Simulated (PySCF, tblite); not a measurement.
# C4H12FOSi+, an ion with solvent molecules: infrared bands, NMR shifts, interaction energy, core binding energies and electronic excitations, part 4 of 4

tblite 0.8.0 and PySCF 2.14.0. Atoms count from 0, parts from 1.

## 10. Interaction energy: M06-2X-D3(0)/6-31+G*

What the job is given:

```
{"job": {"kind": "inter", "xc": "M06-2X", "basis": "6-31+G*", "disp": "d3zero", "scf": {"max_cycle": 95}, "iso": false}, "charge": 1, "multiplicity": 5, "parts": [{"atoms": "0-16", "charge": 1, "multiplicity": 1}, {"atoms": "17-18", "charge": 0, "multiplicity": 1}]}
C     -1.708909    -1.268074    -0.225332
Si    -0.503539     0.064412     0.345921
C     -1.096056     1.825158     0.678606
C      1.201275    -0.454841     1.047221
C      1.895546    -0.140441    -0.274217
O      0.735173     0.170771    -1.069224
H     -1.197700    -2.181125    -0.526275
H     -2.403073    -1.529211     0.568050
H     -2.303864    -0.926696    -1.069781
H     -1.697098     1.865751     1.582152
H     -0.269434     2.521721     0.808579
H     -1.719823     2.193836    -0.132802
H      1.578091     0.136279     1.875891
H      1.284517    -1.500465     1.327442
H      2.562598     0.719033    -0.217361
H      2.424377    -0.986266    -0.714190
H      0.890842     0.681670    -1.883898
F      1.361103     1.702387    -3.314810
H      1.585351     2.140638    -4.110914
```

With the program's defaults for keys left out, this is: M06-2X-D3(0)/6-31+G* interaction energy, counterpoise and uncorrected, gas phase.

Standard output:

```text
part 1, own basis, geometry of the cluster
final grid: 127064 points
cycle   1  E = -523.3293727852  dE =  1.034e+00  |g| = 4.419e-01  |ddm| = 3.539e+00
cycle   2  E = -523.3551978360  dE = -2.583e-02  |g| = 3.454e-01  |ddm| = 9.613e-01
cycle   3  E = -523.3806338094  dE = -2.544e-02  |g| = 6.082e-02  |ddm| = 3.220e-01
cycle   4  E = -523.3812176844  dE = -5.839e-04  |g| = 2.861e-02  |ddm| = 8.115e-02
cycle   5  E = -523.3813947719  dE = -1.771e-04  |g| = 3.221e-03  |ddm| = 2.819e-02
cycle   6  E = -523.3813975800  dE = -2.808e-06  |g| = 9.483e-04  |ddm| = 5.547e-03
cycle   7  E = -523.3813978464  dE = -2.665e-07  |g| = 2.368e-04  |ddm| = 2.040e-03
cycle   8  E = -523.3813978629  dE = -1.648e-08  |g| = 4.518e-05  |ddm| = 4.331e-04
cycle   9  E = -523.3813978635  dE = -5.555e-10  |g| = 1.814e-05  |ddm| = 9.413e-05
converged SCF energy = -523.3813978635

part 2, own basis, geometry of the cluster
final grid: 16976 points
cycle   1  E = -100.3725377427  dE = -9.281e-02  |g| = 3.882e-01  |ddm| = 8.076e-01
cycle   2  E = -100.3748322426  dE = -2.294e-03  |g| = 4.108e-01  |ddm| = 4.534e-01
cycle   3  E = -100.4007922047  dE = -2.596e-02  |g| = 2.191e-02  |ddm| = 2.039e-01
cycle   4  E = -100.4008745134  dE = -8.231e-05  |g| = 2.590e-03  |ddm| = 1.154e-02
cycle   5  E = -100.4008764614  dE = -1.948e-06  |g| = 2.874e-04  |ddm| = 3.126e-03
cycle   6  E = -100.4008764974  dE = -3.597e-08  |g| = 2.492e-05  |ddm| = 4.050e-04
cycle   7  E = -100.4008764977  dE = -3.276e-10  |g| = 1.455e-06  |ddm| = 3.556e-05
converged SCF energy = -100.4008764977

part 1, own basis, relaxed alone
final grid: 127064 points
cycle   1  E = -523.3260608419  dE =  9.691e-01  |g| = 4.502e-01  |ddm| = 3.520e+00
cycle   2  E = -523.3497246030  dE = -2.366e-02  |g| = 3.721e-01  |ddm| = 9.297e-01
cycle   3  E = -523.3782534860  dE = -2.853e-02  |g| = 6.663e-02  |ddm| = 3.257e-01
cycle   4  E = -523.3789628820  dE = -7.094e-04  |g| = 2.932e-02  |ddm| = 8.504e-02
cycle   5  E = -523.3791563895  dE = -1.935e-04  |g| = 3.084e-03  |ddm| = 2.994e-02
cycle   6  E = -523.3791590940  dE = -2.705e-06  |g| = 9.655e-04  |ddm| = 5.668e-03
cycle   7  E = -523.3791593804  dE = -2.864e-07  |g| = 2.316e-04  |ddm| = 2.064e-03
cycle   8  E = -523.3791593963  dE = -1.588e-08  |g| = 4.287e-05  |ddm| = 4.146e-04
cycle   9  E = -523.3791593968  dE = -4.954e-10  |g| = 1.858e-05  |ddm| = 8.861e-05
converged SCF energy = -523.3791593968

part 2, own basis, relaxed alone
final grid: 16976 points
cycle   1  E = -100.3726637937  dE = -9.005e-02  |g| = 3.878e-01  |ddm| = 8.086e-01
cycle   2  E = -100.3750736091  dE = -2.410e-03  |g| = 4.089e-01  |ddm| = 4.521e-01
cycle   3  E = -100.4007666312  dE = -2.569e-02  |g| = 2.195e-02  |ddm| = 2.030e-01
cycle   4  E = -100.4008489590  dE = -8.233e-05  |g| = 2.535e-03  |ddm| = 1.156e-02
cycle   5  E = -100.4008508281  dE = -1.869e-06  |g| = 2.831e-04  |ddm| = 3.106e-03
cycle   6  E = -100.4008508627  dE = -3.462e-08  |g| = 2.446e-05  |ddm| = 4.014e-04
cycle   7  E = -100.4008508630  dE = -3.147e-10  |g| = 1.447e-06  |ddm| = 3.473e-05
converged SCF energy = -100.4008508630

cluster
final grid: 144040 points
cycle   1  E = -623.1056867634  dE =  1.578e+00  |g| = 4.240e-01  |ddm| = 9.927e+01
cycle   2  E = -623.1147567554  dE = -9.070e-03  |g| = 5.152e-01  |ddm| = 7.387e+01
cycle   3  E = -623.2466706047  dE = -1.319e-01  |g| = 8.995e-02  |ddm| = 3.824e+00
cycle   4  E = -623.2530114508  dE = -6.341e-03  |g| = 7.169e-02  |ddm| = 5.375e+00
cycle   5  E = -623.2575632175  dE = -4.552e-03  |g| = 1.904e-02  |ddm| = 3.684e+00
cycle   6  E = -623.2587297572  dE = -1.167e-03  |g| = 2.028e-02  |ddm| = 1.743e+00
cycle   7  E = -623.2594983838  dE = -7.686e-04  |g| = 9.582e-03  |ddm| = 9.077e-01
cycle   8  E = -623.2601540521  dE = -6.557e-04  |g| = 8.493e-03  |ddm| = 9.969e-01
cycle   9  E = -623.2606628671  dE = -5.088e-04  |g| = 5.843e-03  |ddm| = 1.067e+00
cycle  10  E = -623.2611232027  dE = -4.603e-04  |g| = 4.118e-03  |ddm| = 1.432e+00
cycle  11  E = -623.2613501418  dE = -2.269e-04  |g| = 3.742e-03  |ddm| = 8.991e-01
cycle  12  E = -623.2615291377  dE = -1.790e-04  |g| = 3.460e-03  |ddm| = 7.018e-01
cycle  13  E = -623.2617684095  dE = -2.393e-04  |g| = 2.837e-03  |ddm| = 9.282e-01
cycle  14  E = -623.2619513514  dE = -1.829e-04  |g| = 2.874e-03  |ddm| = 1.001e+00
cycle  15  E = -623.2620039410  dE = -5.259e-05  |g| = 1.623e-03  |ddm| = 5.838e-01
cycle  16  E = -623.2620413883  dE = -3.745e-05  |g| = 1.929e-03  |ddm| = 7.751e-01
cycle  17  E = -623.2620324864  dE =  8.902e-06  |g| = 1.215e-03  |ddm| = 4.451e-01
cycle  18  E = -623.2620446412  dE = -1.215e-05  |g| = 1.268e-03  |ddm| = 6.672e-01
cycle  19  E = -623.2620490709  dE = -4.430e-06  |g| = 6.328e-04  |ddm| = 9.871e-02
cycle  20  E = -623.2620502300  dE = -1.159e-06  |g| = 1.938e-04  |ddm| = 8.446e-02
cycle  21  E = -623.2620502981  dE = -6.810e-08  |g| = 1.428e-04  |ddm| = 1.585e-02
cycle  22  E = -623.2620504087  dE = -1.107e-07  |g| = 3.931e-05  |ddm| = 2.531e-02
cycle  23  E = -623.2620504242  dE = -1.544e-08  |g| = 2.636e-05  |ddm| = 4.529e-03
cycle  24  E = -623.2620504323  dE = -8.066e-09  |g| = 1.679e-05  |ddm| = 4.553e-03
cycle  25  E = -623.2620504355  dE = -3.203e-09  |g| = 1.194e-05  |ddm| = 4.512e-03
cycle  26  E = -623.2620504367  dE = -1.244e-09  |g| = 5.040e-06  |ddm| = 1.842e-03
cycle  27  E = -623.2620504369  dE = -1.867e-10  |g| = 2.831e-06  |ddm| = 7.807e-04
converged SCF energy = -623.2620504369

part 1 in the basis of the cluster
final grid: 144040 points
cycle   1  E = -523.3820482489  dE = -6.495e-04  |g| = 2.949e-03  |ddm| = 4.268e-01
cycle   2  E = -523.3820512614  dE = -3.012e-06  |g| = 4.905e-04  |ddm| = 2.548e-02
cycle   3  E = -523.3820512826  dE = -2.120e-08  |g| = 4.946e-04  |ddm| = 2.532e-03
cycle   4  E = -523.3820513305  dE = -4.793e-08  |g| = 5.425e-05  |ddm| = 4.372e-04
cycle   5  E = -523.3820513311  dE = -5.834e-10  |g| = 1.707e-05  |ddm| = 8.073e-05
converged SCF energy = -523.3820513311

part 2 in the basis of the cluster
final grid: 144040 points
cycle   1  E = -100.4015434770  dE = -6.699e-04  |g| = 3.081e-03  |ddm| = 2.994e-01
cycle   2  E = -100.4015468037  dE = -3.327e-06  |g| = 2.783e-04  |ddm| = 2.090e-02
cycle   3  E = -100.4015468373  dE = -3.359e-08  |g| = 3.682e-05  |ddm| = 2.054e-03
cycle   4  E = -100.4015468376  dE = -3.516e-10  |g| = 1.026e-05  |ddm| = 7.397e-05
converged SCF energy = -100.4015468376

Interaction energy (kcal/mol)
  counterpoise      327.158
  uncorrected       326.326
  dispersion part    -0.118
  deformation        -1.417
  binding           325.741
```

Wall time 1.7 min (1 thread of Intel Xeon 6975P-C, shared host); peak memory 0.66 GiB.

A normal end doesn't make this result sound: the multiplicity was set to 5.

## 11. Comparing the runs

Energies in kcal/mol, with wall time:

```csv
run,counterpoise,BSSE,electrostatic,Pauli,orbital,dispersion,time
PBE0-D3(BJ)/def2-SVPD,-10.63,1.07,-10.23,4.10,-5.10,-0.47,67 s
revPBE-D3(BJ)/cc-pVDZ,-10.93,3.14,-9.52,4.21,-7.77,-0.99,48 s
```

## 12. Summary of results

The summary covers parts 1 to 4.

```
                                                    quantity                                                                       value
                                   binding energy (GFN2-xTB)                -12.02 kcal/mol (rough: tight binding is poor for bare ions)
                   strongest single infrared mode (GFN2-xTB)                                                                   3311 cm⁻¹
                      ¹³C shifts against TMS (PBE0/pcSseg-1)                                                    73.7, 21.9, 7.3, 5.8 ppm
                       ¹H shifts against TMS (PBE0/pcSseg-1)  5.41, 5.33, 5.24, 5.02, 2.64, 2.49, 1.67, 1.51, 1.40, 1.33, 1.22, 1.16 ppm
                     ²⁹Si shifts against TMS (PBE0/pcSseg-1)                                                                   144.8 ppm
                      ¹⁷O shifts against H2O (PBE0/pcSseg-1)                                                                    51.4 ppm
                    ¹⁹F shifts against CFCl3 (PBE0/pcSseg-1)                                                                  -259.9 ppm
                             largest proton shift on binding                                                              H18, +2.12 ppm
    interaction energy, counterpoise (PBE0-D3(BJ)/def2-SVPD)                                                             -10.63 kcal/mol
                                         superposition error                                                               1.07 kcal/mol
                           binding energy (with deformation)                                                             -11.69 kcal/mol
             ΔG of binding, 298 K, 1 atm (xTB thermal terms)                                                               -2.0 kcal/mol
C1s binding energies, SCAN/pcX-2 (standing for 1 of 4 atoms)                                                                C4 297.26 eV
                            O1s binding energies, SCAN/pcX-2                                                                O5 544.99 eV
                            F1s binding energies, SCAN/pcX-2                                                               F17 698.27 eV
                         lowest singlet (CAM-B3LYP/def2-SVP)                                                 7.22 eV (172 nm), f = 0.066
                    brightest single state of those computed                                                 state 5, 9.54 eV, f = 0.085
                                              lowest triplet                                                                     6.61 eV
 range of the interaction energy over the runs of this table                                                   -10.93 to -10.63 kcal/mol
                                                        runs                           9, of which 1 failed and 1 ended on unsound input
```

What this shows: In the structure that the search hands on, at its xTB geometry, the leading contact, judged by the atoms' radii, is H16···F17 (hydrogen bond, 1.82 Å). No mode is imaginary at GFN2-xTB; the softest lies at 21 cm⁻¹. On binding (GIAO PBE0/pcSseg-1 NMR shielding, non-relativistic, gas phase), H18 moves most among the protons, 2.12 ppm downfield. The attractive terms split as electrostatic 65 %, orbital 32 %, dispersion 3 %, against 4.10 kcal/mol of Pauli repulsion. With harmonic xTB thermal terms the free energy of binding in the gas phase is about -2.0 kcal/mol; soft modes make that rough. The geometry is that of tight binding, not a minimum at this level, so the binding values are rough. A part relaxed alone lies 1.13 kcal/mol above its shape in the cluster: a higher conformer, or a shape from another level, so binding energies and changes on binding mix that in. The basis of CAM-B3LYP/def2-SVP has no diffuse functions, so Rydberg states are missing and the high states are unreliable. The interaction energy runs from -10.93 (revPBE-D3(BJ)/cc-pVDZ) to -10.63 kcal/mol (PBE0-D3(BJ)/def2-SVPD).
